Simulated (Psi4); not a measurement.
**r2SCAN/def2-SVP (core potential) run of WH2O4 (tungstic acid)**

Aim: the vertical ionisation energy of WH2O4 (tungstic acid) at r2SCAN/def2-SVP (core potential), from 2 runs. 

Program for the calculation: Psi4 1.11.

## 1. Starting point

The species is WH2O4 (7 atoms), meant as a singlet with charge 0. SMILES: `[O]=[W](=[O])([OH])[OH]`. Geometry: relaxed at PBE0-D4/def2-TZVP. This is one conformer, not always the lowest.

Bond lengths: O1–W2 1.704 Å, W2–O3 1.704 Å, W2–O4 1.881 Å, W2–O5 1.881 Å, O4–H6 0.960 Å, O5–H7 0.960 Å. Angles: O1–W2–O3 108.9°, O1–W2–O4 109.9°, O1–W2–O5 108.7°, O3–W2–O4 108.7°, O3–W2–O5 109.9°, O4–W2–O5 110.7°, W2–O4–H6 125.0°, W2–O5–H7 125.0°.

## 2. The energy at r2SCAN/def2-SVP (core potential)

File h2o4w.xyz:

```xyz
7
H2O4W
O     -1.405490     1.320440     0.101460
W     -0.074460     0.262990     0.223380
O      0.838560     0.682730     1.599940
O     -0.678990    -1.507810     0.417510
O      0.980910     0.441080    -1.323670
H     -1.588940    -1.793310     0.309900
H      1.928400     0.593870    -1.328530
```

File h2o4w.py:

```python
import psi4

psi4.set_memory(2200000000)
psi4.set_num_threads(1)
psi4.set_output_file('h2o4w.out', False)

with open('h2o4w.xyz') as f:
    atoms = ''.join(f.readlines()[2:])
geom = psi4.geometry('0 1\n' + atoms + 'symmetry c1\nno_reorient\nno_com')

options = {'basis': 'def2-SVP', 'puream': True, 'e_convergence': 1e-09, 'd_convergence': 1e-08, 'scf_type': 'pk', 'dft_radial_points': 99, 'dft_spherical_points': 590}
psi4.set_options(options)

energy_value, wavefunction = psi4.energy('r2scan', molecule=geom, return_wfn=True)
psi4.oeprop(wavefunction, 'MULLIKEN_CHARGES', 'MAYER_INDICES', 'LOWDIN_CHARGES')
print(f'total energy {energy_value:.8f} hartree = {energy_value * 27.211386:.5f} eV')
for k, v in sorted(psi4.core.scalar_variables().items()):
    print(f'{k:45s} {v:18.10f}')
```

Launch:

```sh
$ python h2o4w.py
```

h2o4w.out (excerpt; [...] marks lines left out):

```text
[...]
    !!!  WARNING: ECP capability is in beta. Please check occupations closely.  !!!
[...]
  Running in c1 symmetry.
[...]
  Nuclear repulsion =  223.985924966119768
[...]
  Multiplicity = 1
[...]
  Nalpha       = 24
  Nbeta        = 24
[...]
    Number of basis functions: 98
[...]
   @RKS iter   1:  -367.89910124078477   -1.91236e-01   1.71281e-02 ADIIS/DIIS
[...]
   @RKS iter  15:  -369.04983676491941   -4.54747e-13   1.42136e-09 DIIS
[...]
    Orbital Energies [Eh]
    ---------------------
    Doubly Occupied:
       1A    -19.006765     2A    -19.006701     3A    -18.972495
       4A    -18.972433     5A     -3.010593     6A     -1.683556
       7A     -1.678514     8A     -1.673265     9A     -0.973857
      10A     -0.965611    11A     -0.877029    12A     -0.862590
      13A     -0.517579    14A     -0.517374    15A     -0.399892
      16A     -0.396512    17A     -0.394250    18A     -0.376828
      19A     -0.348381    20A     -0.329663    21A     -0.326601
      22A     -0.307978    23A     -0.305373    24A     -0.279637
[...]
  @RKS Final Energy:  -369.04983676491941
   => Energetics <=
    Nuclear Repulsion Energy =            223.9859249661197680
    One-Electron Energy =                -974.2158563397377975
    Two-Electron Energy =                 423.7646736080324672
    DFT Exchange-Correlation Energy =     -42.5845789993338428
    Empirical Dispersion Energy =           0.0000000000000000
    VV10 Nonlocal Energy =                  0.0000000000000000
    Total Energy =                       -369.0498367649194051
[...]
 Multipole Moments:
 ------------------------------------------------------------------------------------
     Multipole            Electronic (a.u.)      Nuclear  (a.u.)        Total (a.u.)
 ------------------------------------------------------------------------------------
 L = 1.  Multiply by 2.5417464519 to convert [e a0] to [Debye]
 Dipole X            :          5.5828776           -5.3348102            0.2480674
 Dipole Y            :        -19.7248702           18.8480150           -0.8768552
 Dipole Z            :        -16.7516717           16.0071330           -0.7445387
 Magnitude           :                                                    1.1767542
[...]
  Mulliken Charges: (a.u.)
   Center  Symbol    Alpha    Beta     Spin     Total
       1     O     4.18753  4.18753  0.00000 -0.37506
       2     W     6.42088  6.42088  0.00000  1.15824
       3     O     4.18753  4.18753  0.00000 -0.37507
       4     O     4.22382  4.22382  0.00000 -0.44765
       5     O     4.22382  4.22382  0.00000 -0.44764
       6     H     0.37821  0.37821  0.00000  0.24359
       7     H     0.37821  0.37821  0.00000  0.24359
   Total alpha = 24.00000, Total beta = 24.00000, Total charge = -0.00000
  Lowdin Charges: (a.u.)
[...]
```

Standard output:

```text
total energy -369.04983676 hartree = -10042.35756 eV
CURRENT ENERGY                                   -369.0498367649
CURRENT REFERENCE ENERGY                         -369.0498367649
DD SOLVATION ENERGY                                 0.0000000000
DFT FUNCTIONAL TOTAL ENERGY                      -369.0498367649
DFT TOTAL ENERGY                                 -369.0498367649
DFT VV10 ENERGY                                     0.0000000000
DFT XC ENERGY                                     -42.5845789993
GRID ELECTRONS ALPHA                               24.0000001063
GRID ELECTRONS BETA                                24.0000001063
GRID ELECTRONS TOTAL                               48.0000002125
NUCLEAR REPULSION ENERGY                          223.9859249661
ONE-ELECTRON ENERGY                              -974.2158563397
PCM POLARIZATION ENERGY                             0.0000000000
PE ENERGY                                           0.0000000000
SCF ITERATION ENERGY                             -369.0498367649
SCF ITERATIONS                                     15.0000000000
SCF TOTAL ENERGY                                 -369.0498367649
TWO-ELECTRON ENERGY                               423.7646736080
XC GRID RADIAL POINTS                              99.0000000000
XC GRID SPHERICAL POINTS                          590.0000000000
XC GRID TOTAL POINTS                           392983.0000000000
```

Wall time 28 s (1 thread of Intel Xeon 6975P-C (Granite Rapids), shared host); peak memory 1.1 GiB.

## 3. The doublet cation: energy and gradient at U-r2SCAN/def2-SVP (core potential)

File job.json:

```json
{
  "schema_name": "qcschema_input",
  "schema_version": 1,
  "molecule": {
    "schema_name": "qcschema_molecule",
    "schema_version": 2,
    "symbols": ["O", "W", "O", "O", "O", "H", "H"],
    "geometry": [-2.65599117, 2.49526996, 0.19173161, -0.14070901, 0.49697907, 0.42212702, 1.58464874, 1.29017272, 3.02344842, -1.28310514, -2.84934795, 0.78897955, 1.85365125, 0.8335204, -2.50137378, -3.00266143, -3.38886476, 0.58562613, 3.64414786, 1.12225165, -2.51055785],
    "molecular_charge": 1,
    "molecular_multiplicity": 2,
    "fix_symmetry": "c1",
    "fix_com": true,
    "fix_orientation": true
  },
  "driver": "gradient",
  "model": {
    "method": "r2scan",
    "basis": "def2-SVP"
  },
  "keywords": {
    "reference": "uks",
    "puream": true,
    "e_convergence": 1e-09,
    "d_convergence": 1e-08,
    "scf_type": "pk",
    "dft_radial_points": 99,
    "dft_spherical_points": 590,
    "maxiter": 100,
    "scf_properties": ["LOWDIN_CHARGES", "MAYER_INDICES", "QUADRUPOLE"]
  }
}
```

Launch:

```sh
$ psi4 --qcschema job.json -n 1 --memory 2200MB
```

stdout (excerpt; [...] marks lines left out):

```text
[...]
    !!!  WARNING: ECP capability is in beta. Please check occupations closely.  !!!
[...]
  Running in c1 symmetry.
[...]
  Nuclear repulsion =  223.985925013187341
[...]
  Multiplicity = 2
[...]
  Nalpha       = 24
  Nbeta        = 23
[...]
    Number of basis functions: 98
[...]
   @UKS iter   1:  -367.79643990967753    7.48522e-02   1.42802e-02 ADIIS/DIIS
[...]
   @UKS iter  23:  -368.64794707395322   -4.26326e-12   7.75329e-09 DIIS
[...]
   @S^2 Observed:                7.812741658E-01
[...]
    Orbital Energies [Eh]
    ---------------------
    Alpha Occupied:
       1A    -19.295359     2A    -19.295293     3A    -19.232025
       4A    -19.231961     5A     -3.274878     6A     -1.954727
       7A     -1.940655     8A     -1.931303     9A     -1.203198
      10A     -1.183981    11A     -1.183431    12A     -1.179121
      13A     -0.741397    14A     -0.740989    15A     -0.701915
      16A     -0.668426    17A     -0.653752    18A     -0.640466
      19A     -0.624556    20A     -0.614221    21A     -0.584363
      22A     -0.561038    23A     -0.557032    24A     -0.542265
    Alpha Virtual:
      25A     -0.343294    26A     -0.333375    27A     -0.281297
[...]
  @UKS Final Energy:  -368.64794707395322
   => Energetics <=
    Nuclear Repulsion Energy =            223.9859250131873409
    One-Electron Energy =                -961.8019650555866065
    Two-Electron Energy =                 411.3668903144597948
    DFT Exchange-Correlation Energy =     -42.1987973460138122
    Empirical Dispersion Energy =           0.0000000000000000
    VV10 Nonlocal Energy =                  0.0000000000000000
    Total Energy =                       -368.6479470739532189
[...]
  -Total Gradient:
     Atom            X                  Y                   Z
    ------   -----------------  -----------------  -----------------
       1        0.037555186673    -0.036301597510    -0.000919626210
       2       -0.021057668735     0.074380363468     0.063190194124
       3       -0.022563068981    -0.016662092025    -0.044072401540
       4       -0.020369289285    -0.033593532246     0.001167390911
       5        0.028801938854     0.003805009880    -0.026473103356
       6        0.015260354822     0.011266270416     0.000476401633
       7       -0.017568277986    -0.003102394534     0.006454500503
[...]
```

The result, in JSON:

```text
{
 "driver": "gradient",
 "model": {
  "method": "r2scan",
  "basis": "def2-SVP"
 },
 "success": true,
 "return_result": [0.03755518667283664, -0.03630159750958534, -0.0009196262101827044, -0.02105766873476795, 0.07438036346839341, 0.0631901941235949, -0.022563068981227924, -0.016662092024519612, -0.04407240154012054, -0.02036928928549525, -0.033593532246391805, 0.0011673909107390856, 0.028801938853585923, 0.003805009879656193, -0.026473103356359523, 0.015260354821894917, 0.011266270416114846, 0.0004764016330442711, -0.017568277986006298, -0.0031023945344879067, 0.006454500502566319],
 "properties": {
  "calcinfo_nbasis": 98,
  "calcinfo_nmo": 98,
  "calcinfo_nalpha": 24,
  "calcinfo_nbeta": 23,
  "calcinfo_natom": 7,
  "nuclear_repulsion_energy": 223.98592501318734,
  "return_energy": -368.6479470739532,
  "return_gradient": [0.03755518667283664, -0.03630159750958534, -0.0009196262101827044, -0.02105766873476795, 0.07438036346839341, 0.0631901941235949, -0.022563068981227924, -0.016662092024519612, -0.04407240154012054, -0.02036928928549525, -0.033593532246391805, 0.0011673909107390856, 0.028801938853585923, 0.003805009879656193, -0.026473103356359523, 0.015260354821894917, 0.011266270416114846, 0.0004764016330442711, -0.017568277986006298, -0.0031023945344879067, 0.006454500502566319],
  "scf_one_electron_energy": -961.8019650555866,
  "scf_two_electron_energy": 411.3668903144598,
  "scf_xc_energy": -42.19879734601381,
  "scf_dipole_moment": [-0.024866538453080622, 0.08746248217230246, 0.0744954079390645],
  "scf_total_energy": -368.6479470739532,
  "scf_total_gradient": [0.03755518667283664, -0.03630159750958534, -0.0009196262101827044, -0.02105766873476795, 0.07438036346839341, 0.0631901941235949, -0.022563068981227924, -0.016662092024519612, -0.04407240154012054, -0.02036928928549525, -0.033593532246391805, 0.0011673909107390856, 0.028801938853585923, 0.003805009879656193, -0.026473103356359523, 0.015260354821894917, 0.011266270416114846, 0.0004764016330442711, -0.017568277986006298, -0.0031023945344879067, 0.006454500502566319],
  "scf_iterations": 23
 }
}
```

Run time: 65 s. Hardware: 1 thread of Intel Xeon 6975P-C (Granite Rapids), shared host; peak memory 1.1 GiB.

## 4. Summary of results

At r2SCAN/def2-SVP (core potential):

| quantity | value |
| --- | --- |
| singlet WH2O4: total energy | -369.04984 Eh |
| singlet WH2O4: dipole moment | 2.99 D |
| singlet WH2O4: HOMO energy | -7.61 eV |
| singlet WH2O4: LUMO energy | -2.18 eV |
| singlet WH2O4: HOMO–LUMO gap | 5.43 eV |
| doublet cation: total energy | -368.64795 Eh |
| doublet cation: HOMO energy (highest over α and β) | -14.76 eV |
| doublet cation: LUMO energy (lowest over α and β) | -14.11 eV |
| doublet cation: ⟨S²⟩ | 0.781 |
| doublet cation: largest force on an atom | 5.134 eV/Å |
| vertical ionisation energy (to the doublet cation) | 10.936 eV |

In words: Removing an electron at fixed nuclei costs 10.94 eV (252 kcal/mol). −ε(HOMO) before ionisation, 7.61 eV, is 3.33 eV below this ionisation energy.
